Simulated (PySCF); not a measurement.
**CH₅BCl₂OSi: runs on many settings**

Which settings matter for CH₅BCl₂OSi (`CO[SiH2]B(Cl)Cl`)?

The runs use PySCF 2.14.0, with density-fitted response routines of our own; the level of theory stands in each step. All values are computed, except where a source is named. Atoms count from 0, in the outputs and in this text.

## (1) The molecule as given

11 atoms, charge 0, multiplicity 1; geometry from: GFN2-xTB.

Bonds of the start (Å): C0–O1 1.40, O1–Si2 1.62, Si2–B3 1.98, B3–Cl4 1.72, B3–Cl5 1.71, C0–H6 1.09, C0–H7 1.09, C0–H8 1.09, Si2–H9 1.47, Si2–H10 1.47.

## (2) Excited states and response: HF/6-311G**

What the job is given:

```
{"job": {"kind": "uv", "xc": "HF", "basis": "6-311G**", "nstates": 6, "ntriplets": 0, "tda": false}, "charge": 0, "multiplicity": 1}
C      1.938348     0.372660    -0.369918
O      0.544746     0.289245    -0.431014
Si    -0.484166    -0.372397     0.633733
B     -2.261799    -0.054712    -0.177192
Cl    -3.665028    -0.621666     0.646179
Cl    -2.519339     0.764324    -1.658273
H      2.376846    -0.599962    -0.140897
H      2.299521     0.716080    -1.339517
H      2.241949     1.081990     0.402220
H     -0.316228     0.218444     1.974277
H     -0.149427    -1.791335     0.853604
```

Level: TDDFT HF/6-311G**, vertical, gas phase, core orbitals frozen in the response.

Run with:

```
> OMP_NUM_THREADS=1 python probes_run.py task.json out
```

This one command runs all jobs of the session in turn.

Standard output:

```text
final grid: 95904 points
cycle   1  E = -1348.2866070065  dE =  9.979e-01  |g| = 6.622e-01  |ddm| = 2.614e+00
cycle   2  E = -1348.3786600076  dE = -9.205e-02  |g| = 3.896e-01  |ddm| = 7.864e-01
cycle   3  E = -1348.4098273604  dE = -3.117e-02  |g| = 6.314e-02  |ddm| = 3.104e-01
cycle   4  E = -1348.4114190738  dE = -1.592e-03  |g| = 1.830e-02  |ddm| = 1.033e-01
cycle   5  E = -1348.4115439532  dE = -1.249e-04  |g| = 4.878e-03  |ddm| = 2.621e-02
cycle   6  E = -1348.4115556950  dE = -1.174e-05  |g| = 1.454e-03  |ddm| = 9.834e-03
cycle   7  E = -1348.4115569158  dE = -1.221e-06  |g| = 4.115e-04  |ddm| = 3.149e-03
cycle   8  E = -1348.4115570362  dE = -1.203e-07  |g| = 1.262e-04  |ddm| = 9.974e-04
cycle   9  E = -1348.4115570473  dE = -1.117e-08  |g| = 3.643e-05  |ddm| = 2.844e-04
cycle  10  E = -1348.4115570483  dE = -9.668e-10  |g| = 8.486e-06  |ddm| = 8.056e-05
converged SCF energy = -1348.4115570483

Static polarisability (au): isotropic 64.466, principal 49.263 68.764 75.372

Singlet excitations
state   eV       nm        f      main configurations
  1   5.6708    218.6   0.01134   H->L 0.94
  2   7.1598    173.2   0.00002   H-2->L 0.94
  3   8.1010    153.0   0.10354   H-3->L 0.84
  4   8.5880    144.4   0.06458   H-1->L 0.84
  5   8.8003    140.9   0.00988   H-1->L+1 0.84
  6   8.8445    140.2   0.15046   H->L+1 0.67
```

Wall time 4.4 s (1 thread of Arm Neoverse V2, shared host); peak memory 0.66 GiB.

Frontier orbitals and where they lie:

```csv
orbital,eV,atoms
HOMO−3,-12.83,"Cl5 50 %, Cl4 45 %"
HOMO−2,-12.43,"Cl5 51 %, Cl4 42 %"
HOMO−1,-11.97,"O1 42 %, H10 14 %, H9 14 %"
HOMO,-11.45,"B3 25 %, Si2 23 %, Cl4 20 %"
LUMO,1.51,"B3 66 %, Si2 10 %, Cl5 9 %"
LUMO+1,3.30,"Si2 60 %, B3 10 %, H6 6 %"
LUMO+2,4.34,"Si2 73 %, B3 8 %, H10 6 %"
```

With each of the 6 states as a Gaussian band of 0.4 eV half-width at 1/e, the curve within the window shown has maxima at 219 nm (ε 460), 142 nm (ε 8,700) L/(mol cm). Beyond the last state computed it falls off for lack of states. The curve at chosen wavelengths:

(nm, ε (L/mol/cm)): (136, 4044), (140, 8034), (145, 7804), (149, 6085), (153, 5128), (158, 3104), (162, 1350), (166, 401), (171, 56), (175, 9), (179, 2), (184, 1), (188, 2), (192, 8), (196, 28), (201, 90), (205, 178), (209, 288), (214, 410), (218, 457), (222, 443), (227, 359), (231, 268), (235, 181), (240, 99), (244, 56)

Further results of this job:

```csv
property,computed
dipole moment (D),2.12
polarisability (Å³),9.55
HOMO–LUMO gap (eV),12.96
−ε(HOMO) (eV),11.45
```

## (3) Shielding tensors: PBE0/pcSseg-1

Same as in step 2 but for these lines:

```diff
@@ -1,2 +1,2 @@
-{"job": {"kind": "uv", "xc": "HF", "basis": "6-311G**", "nstates": 6, "ntriplets": 0, "tda": false}, "charge": 0, "multiplicity": 1}
+{"job": {"kind": "nmr", "xc": "PBE0", "basis": "pcSseg-1", "pop": true, "scf": {"aux": "def2-universal-jkfit"}}, "charge": 0, "multiplicity": 1}
 C      1.938348     0.372660    -0.369918
```

With the program's defaults for keys left out, this is: GIAO PBE0/pcSseg-1 NMR shielding, non-relativistic, gas phase.

Standard output:

```text
final grid: 95904 points
cycle   1  E = -1350.4321025199  dE =  7.173e-01  |g| = 6.665e-01  |ddm| = 2.988e+00
cycle   2  E = -1350.2775266512  dE =  1.546e-01  |g| = 1.114e+00  |ddm| = 1.777e+00
cycle   3  E = -1350.5153666067  dE = -2.378e-01  |g| = 6.689e-02  |ddm| = 1.286e+00
cycle   4  E = -1350.5160466663  dE = -6.801e-04  |g| = 3.349e-02  |ddm| = 9.074e-02
cycle   5  E = -1350.5162838472  dE = -2.372e-04  |g| = 9.420e-03  |ddm| = 3.865e-02
cycle   6  E = -1350.5163068179  dE = -2.297e-05  |g| = 2.081e-03  |ddm| = 1.054e-02
cycle   7  E = -1350.5163079746  dE = -1.157e-06  |g| = 3.378e-04  |ddm| = 2.277e-03
cycle   8  E = -1350.5163080016  dE = -2.706e-08  |g| = 1.290e-04  |ddm| = 5.236e-04
cycle   9  E = -1350.5163080059  dE = -4.263e-09  |g| = 2.463e-05  |ddm| = 1.681e-04
cycle  10  E = -1350.5163080060  dE = -1.569e-10  |g| = 5.976e-06  |ddm| = 3.484e-05
converged SCF energy = -1350.5163080060

GIAO shielding tensors (ppm)
atom      isotropic    diamagn.    paramagn.     s11        s22        s33       span
  0 C      131.711     241.667    -109.957    104.526    105.181    185.425     80.899
  1 O      353.111     397.994     -44.883    312.313    371.575    375.445     63.131
  2 Si     392.872     879.851    -486.979    335.160    343.365    500.092    164.932
  3 B       26.747     196.401    -169.654    -37.727     21.517     96.451    134.178
  4 Cl     569.623    1147.003    -577.381    171.425    599.107    938.336    766.912
  5 Cl     556.047    1148.299    -592.253    162.911    580.520    924.708    761.797
  6 H       28.113      28.353      -0.240     24.100     25.652     34.588     10.488
  7 H       27.635      27.725      -0.090     22.920     25.656     34.329     11.409
  8 H       27.944      28.179      -0.235     23.939     25.355     34.537     10.598
  9 H       26.766      28.924      -2.158     23.404     25.872     31.024      7.619
 10 H       26.762      28.947      -2.185     23.446     25.837     31.002      7.556
```

Wall time 10 s (1 thread of Arm Neoverse V2, shared host); peak memory 0.71 GiB.

Shifts follow as δ = σ(reference) − σ, with reference shieldings (ppm) from runs at the same level and on the same kind of geometry: 1H TMS 31.72, 13C TMS 186.9, 29Si TMS 349.2, 17O H2O 336.1, 11B BF3·OEt2 100.1, 35Cl HCl 950. The references are single molecules in the gas phase, so shifts against H2O, NH3, PH3, H3PO4 or CFCl3 are not on the usual liquid scales and can be off by tens of ppm. Atoms listed in one row are averaged.

```csv
atoms,environment,σ (ppm),δ (ppm),δ scaled to CDCl3
C0,methyl carbon bonded to O,131.7,55.2,52.0
"H9, H10","hydrogen on a silicon bonded to B, O",26.76,4.95,–
"H6, H7, H8",hydrogen on a methyl carbon bonded to O,27.90,3.82,3.71
O1,"oxygen bonded to C, Si",353.1,-17.0,–
Si2,"silicon bonded to B, O, 2 H",392.9,-43.7,–
B3,"boron bonded to 2 Cl, Si",26.7,73.3,–
"Cl4, Cl5",chlorine bonded to B,563,387,–
```

The scaled column applies a straight-line fit of computed shieldings to shifts measured in CDCl3, with any fitted terms for Cl, Br or S neighbours (root-mean-square error 0.16 ppm for H, 1.9 ppm for C).

The run also stored atomic charges by several schemes (e):

```csv
atoms,Mulliken,IAO,Hirshfeld,ESP fit
C0,0.00,-0.20,-0.03,-0.21
O1,-0.64,-0.64,-0.23,-0.35
Si2,0.78,0.86,0.31,0.51
B3,0.04,-0.13,0.08,0.11
"Cl4, Cl5",-0.14,-0.01,-0.04,-0.09
```

Mayer bond orders: C0–O1 0.89, O1–Si2 0.99, Si2–B3 0.87, B3–Cl4 1.15, B3–Cl5 1.21.

## (4) Spin-spin couplings: KT2/def2-TZVP

Same as in step 3 but for these lines:

```diff
@@ -1,2 +1,2 @@
-{"job": {"kind": "nmr", "xc": "PBE0", "basis": "pcSseg-1", "pop": true, "scf": {"aux": "def2-universal-jkfit"}}, "charge": 0, "multiplicity": 1}
+{"job": {"kind": "j", "xc": "KT2", "basis": "def2-TZVP"}, "charge": 0, "multiplicity": 1}
 C      1.938348     0.372660    -0.369918
```

Level: KT2/def2-TZVP indirect spin-spin coupling, non-relativistic, gas phase.

Standard output:

```text
coarse grid: 11232 points
cycle   1  E = -1362.7898888125  dE =  6.547e-01  |g| = 8.471e-01  |ddm| = 2.597e+00
cycle   2  E = -1361.0386238016  dE =  1.751e+00  |g| = 2.586e+00  |ddm| = 2.586e+00
cycle   3  E = -1362.8876281153  dE = -1.849e+00  |g| = 3.410e-01  |ddm| = 2.348e+00
cycle   4  E = -1362.9171943733  dE = -2.957e-02  |g| = 1.409e-01  |ddm| = 5.483e-01
cycle   5  E = -1362.9205068150  dE = -3.312e-03  |g| = 8.628e-02  |ddm| = 1.649e-01
cycle   6  E = -1362.9224097122  dE = -1.903e-03  |g| = 1.961e-02  |ddm| = 7.193e-02
cycle   7  E = -1362.9225032916  dE = -9.358e-05  |g| = 4.915e-03  |ddm| = 1.887e-02
cycle   8  E = -1362.9225093731  dE = -6.082e-06  |g| = 1.850e-03  |ddm| = 6.163e-03
final grid: 95904 points
cycle   9  E = -1362.9080845044  dE = -2.625e-04  |g| = 2.711e-02  |ddm| = 5.964e-02
cycle  10  E = -1362.9079510793  dE =  1.334e-04  |g| = 3.138e-02  |ddm| = 3.651e-02
cycle  11  E = -1362.9081418663  dE = -1.908e-04  |g| = 1.045e-02  |ddm| = 2.886e-02
cycle  12  E = -1362.9081710618  dE = -2.920e-05  |g| = 1.948e-03  |ddm| = 8.723e-03
cycle  13  E = -1362.9081719487  dE = -8.869e-07  |g| = 4.633e-04  |ddm| = 1.758e-03
cycle  14  E = -1362.9081719896  dE = -4.095e-08  |g| = 1.427e-04  |ddm| = 4.088e-04
cycle  15  E = -1362.9081719939  dE = -4.264e-09  |g| = 4.670e-05  |ddm| = 1.304e-04
cycle  16  E = -1362.9081719944  dE = -4.927e-10  |g| = 9.755e-06  |ddm| = 4.225e-05
converged SCF energy = -1362.9081719944

Indirect spin-spin couplings (Hz)
  i      j    bonds     total        FC       PSO       DSO        SD
  0 C    1 O    1     29.207    30.527    -1.191    -0.129         -
  0 C    2 Si   2      3.474     3.058     0.409     0.060    -0.052
  0 C    3 B    3      5.314     5.274     0.082    -0.070     0.027
  0 C    6 H    1    127.755   126.532     0.440     0.783         -
  0 C    7 H    1    140.994   139.880     0.369     0.745         -
  0 C    8 H    1    129.867   128.666     0.427     0.773         -
  0 C    9 H    3      0.448     0.484     0.087    -0.123         -
  0 C   10 H    3      0.438     0.474     0.088    -0.124         -
  1 O    2 Si   1    -34.163   -28.425    -6.067     0.061     0.268
  1 O    3 B    2    -14.755   -14.523    -0.133    -0.042    -0.056
  1 O    6 H    2     -0.757    -0.058    -0.795     0.095         -
  1 O    7 H    2    -11.114   -10.368    -0.804     0.058         -
  1 O    8 H    2     -1.909    -1.200    -0.796     0.088         -
  1 O    9 H    2     -1.629    -1.723    -0.070     0.164         -
  1 O   10 H    2     -1.995    -2.104    -0.047     0.155         -
  2 Si   3 B    1   -113.689  -113.119     0.524    -0.197    -0.898
  2 Si   6 H    3     -2.213    -2.289     0.018     0.061    -0.004
  2 Si   7 H    3    -11.871   -11.750    -0.380     0.391    -0.132
  2 Si   8 H    3     -0.248    -0.307    -0.040     0.130    -0.031
  2 Si   9 H    1   -156.766  -157.104     1.011    -0.368    -0.305
  2 Si  10 H    1   -157.791  -158.119     1.003    -0.369    -0.306
  3 B    6 H    4     -0.660    -0.620     0.180    -0.235     0.015
  3 B    8 H    4     -0.621    -0.579     0.163    -0.210     0.005
  3 B    9 H    2     12.317    12.287    -0.001    -0.033     0.064
  3 B   10 H    2     11.931    11.906     0.003    -0.043     0.064
  6 H    7 H    2    -11.805   -11.431     2.200    -2.573         -
  6 H    8 H    2    -11.494   -11.185     2.115    -2.424         -
  6 H    9 H    4      0.354     0.474     0.373    -0.493         -
  6 H   10 H    4      1.228     0.916    -0.641     0.954         -
  7 H    8 H    2    -11.927   -11.549     2.206    -2.584         -
  7 H    9 H    4     -0.833    -0.463     1.174    -1.544         -
  7 H   10 H    4     -0.716    -0.416     1.020    -1.320         -
  8 H    9 H    4      1.455     1.225    -0.423     0.653         -
  8 H   10 H    4      0.773     1.022     0.721    -0.970         -
  9 H   10 H    2     -1.743    -1.179     0.611    -1.176         -
```

It took 30 s on 1 thread of Arm Neoverse V2, shared host; peak memory 0.74 GiB.

This basis has no tight s functions, so the Fermi-contact terms are rough.

A choice of the couplings up to four bonds, sorted by the number of bonds, with means over like pairs; isotopes 11B, 13C, 1H, 17O, 29Si:

```csv
pair,bonds,J (Hz),Fermi contact (Hz),dihedral (°)
Si2–H9,1,-157.3,-157.6,–
C0–H6,1,132.9,131.7,–
Si2–B3,1,-113.7,-113.1,–
O1–Si2,1,-34.2,-28.4,–
C0–O1,1,29.2,30.5,–
O1–B3,2,-14.8,-14.5,–
B3–H9,2,12.1,12.1,–
H6–H7,2,-11.7,-11.4,–
O1–H6,2,-4.6,-3.9,–
C0–Si2,2,3.5,3.1,–
O1–H9,2,-1.8,-1.9,–
H9–H10,2,-1.7,-1.2,–
C0–B3,3,5.3,5.3,179
Si2–H6,3,-4.8,-4.8,–
```

Means hide unlike values in this fixed geometry: O1–H6 from -11.1 to -0.8 Hz; Si2–H6 from -11.9 to -0.2 Hz. They hold only if the pairs exchange fast.

The spin-dipole term was solved for some atoms only; pairs without it lack that part.

The response was solved for the nuclei of B, C, H, Si alone, so couplings that need other nuclei can be missing.

Quadrupole couplings from the field gradients of the same density:

```csv
atom,isotope,eQq/h (MHz),η
Cl5,35Cl,-34.4,0.94
Cl4,35Cl,-33.2,0.89
O1,17O,-9.969,0.34
B3,11B,3.212,0.62
```

Joined with the shifts from before (PBE0/pcSseg-1, scaled to CDCl3 for protons on carbon, raw for the others), the couplings predict the line list below for 600 MHz. Couplings to quadrupolar nuclei are left out.

1H NMR δ 4.95 (s, 2H), 3.71 (s, 3H).

## (5) Spin-spin couplings: PBE0/IGLO-II in chloroform

Same as in step 4 but for these lines:

```diff
@@ -1,2 +1,2 @@
-{"job": {"kind": "j", "xc": "KT2", "basis": "def2-TZVP"}, "charge": 0, "multiplicity": 1}
+{"job": {"kind": "j", "xc": "PBE0", "basis": "IGLO-II", "solvent": "chloroform", "scf": {"aux": "def2-qzvpp-jkfit", "damp": 0.1}}, "charge": 0, "multiplicity": 1}
 C      1.938348     0.372660    -0.369918
```

Method: PBE0/IGLO-II indirect spin-spin coupling, non-relativistic, IEF-PCM chloroform.

Standard output:

```text
damping 0.10 in the first 6 cycles
final grid: 95904 points
cycle   1  E = -1350.4693835691  dE =  6.448e-01  |g| = 7.072e-01  |ddm| = 2.712e+00
cycle   2  E = -1350.4009536702  dE =  6.843e-02  |g| = 9.154e-01  |ddm| = 1.018e+00
cycle   3  E = -1350.3148574614  dE =  8.610e-02  |g| = 1.223e+00  |ddm| = 1.167e+00
cycle   4  E = -1349.7905905807  dE =  5.243e-01  |g| = 1.913e+00  |ddm| = 2.051e+00
cycle   5  E = -1349.4510388156  dE =  3.396e-01  |g| = 2.643e+00  |ddm| = 2.482e+00
cycle   6  E = -1342.8244601780  dE =  6.627e+00  |g| = 4.050e+00  |ddm| = 1.381e+01
cycle   7  E = -1294.6669691845  dE =  4.816e+01  |g| = 1.493e+01  |ddm| = 1.956e+01
cycle   8  E = -1338.2718521954  dE = -4.360e+01  |g| = 7.529e+00  |ddm| = 1.340e+01
cycle   9  E = -1345.0268735320  dE = -6.755e+00  |g| = 4.781e+00  |ddm| = 3.316e+00
cycle  10  E = -1349.1426762975  dE = -4.116e+00  |g| = 2.638e+00  |ddm| = 3.419e+00
cycle  11  E = -1350.0946242928  dE = -9.519e-01  |g| = 1.418e+00  |ddm| = 1.684e+00
cycle  12  E = -1350.4235481406  dE = -3.289e-01  |g| = 8.098e-01  |ddm| = 7.746e-01
cycle  13  E = -1350.5350096412  dE = -1.115e-01  |g| = 2.588e-01  |ddm| = 5.694e-01
cycle  14  E = -1350.5498123206  dE = -1.480e-02  |g| = 9.085e-02  |ddm| = 2.639e-01
cycle  15  E = -1350.5516863797  dE = -1.874e-03  |g| = 2.663e-02  |ddm| = 9.037e-02
cycle  16  E = -1350.5518440709  dE = -1.577e-04  |g| = 5.766e-03  |ddm| = 2.330e-02
cycle  17  E = -1350.5518510996  dE = -7.029e-06  |g| = 9.957e-04  |ddm| = 3.946e-03
cycle  18  E = -1350.5518512958  dE = -1.962e-07  |g| = 3.273e-04  |ddm| = 1.144e-03
cycle  19  E = -1350.5518513179  dE = -2.215e-08  |g| = 4.039e-05  |ddm| = 3.443e-04
cycle  20  E = -1350.5518513182  dE = -2.876e-10  |g| = 2.274e-05  |ddm| = 5.142e-05
converged SCF energy = -1350.5518513182

Indirect spin-spin couplings (Hz)
  i      j    bonds     total        FC       PSO       DSO        SD
  0 C    1 O    1     18.285    19.835    -1.423    -0.127         -
  0 C    2 Si   2      3.445     3.053     0.386     0.060    -0.054
  0 C    3 B    3      5.115     5.061     0.097    -0.070     0.027
  0 C    6 H    1    126.361   125.513     0.042     0.806         -
  0 C    7 H    1    136.107   135.374    -0.037     0.770         -
  0 C    8 H    1    127.993   127.167     0.030     0.797         -
  0 C    9 H    3      0.310     0.332     0.103    -0.124         -
  0 C   10 H    3      0.302     0.325     0.102    -0.125         -
  1 O    2 Si   1    -28.168   -22.147    -6.284     0.061     0.202
  1 O    3 B    2    -14.943   -14.709    -0.132    -0.043    -0.058
  1 O    6 H    2     -1.747    -0.996    -0.849     0.097         -
  1 O    7 H    2     -9.214    -8.521    -0.747     0.055         -
  1 O    8 H    2     -2.522    -1.788    -0.823     0.089         -
  1 O    9 H    2     -3.683    -3.734    -0.113     0.164         -
  1 O   10 H    2     -3.910    -3.977    -0.089     0.156         -
  2 Si   3 B    1   -144.125  -143.289     0.415    -0.198    -1.054
  2 Si   6 H    3     -2.500    -2.601     0.046     0.060    -0.005
  2 Si   7 H    3    -12.391   -12.250    -0.412     0.390    -0.119
  2 Si   8 H    3     -0.409    -0.485    -0.024     0.129    -0.029
  2 Si   9 H    1   -173.561  -174.060     1.049    -0.369    -0.180
  2 Si  10 H    1   -174.720  -175.220     1.049    -0.370    -0.179
  3 B    6 H    4     -0.454    -0.454     0.219    -0.233     0.014
  3 B    8 H    4     -0.451    -0.442     0.195    -0.209     0.004
  3 B    9 H    2     11.556    11.457     0.065    -0.029     0.063
  3 B   10 H    2     11.250    11.155     0.071    -0.039     0.062
  6 H    7 H    2    -11.705   -11.591     2.437    -2.550         -
  6 H    8 H    2    -11.553   -11.473     2.324    -2.403         -
  6 H    9 H    4      0.186     0.306     0.370    -0.490         -
  6 H   10 H    4      0.882     0.759    -0.830     0.953         -
  7 H    8 H    2    -11.800   -11.685     2.445    -2.560         -
  7 H    9 H    4     -0.339    -0.158     1.360    -1.541         -
  7 H   10 H    4     -0.343    -0.183     1.157    -1.318         -
  8 H    9 H    4      0.955     0.883    -0.580     0.652         -
  8 H   10 H    4      0.470     0.646     0.792    -0.967         -
  9 H   10 H    2      0.994     1.352     0.815    -1.173         -
```

Run time: 27 s. Hardware: 1 thread of Arm Neoverse V2, shared host; peak memory 0.92 GiB.

This run: J(Si2,H9) -174.1 Hz, J(Si2,B3) -144.1 Hz, J(C0,H6) 130.2 Hz (means over like pairs).

(Continued in part 2 of 2.)
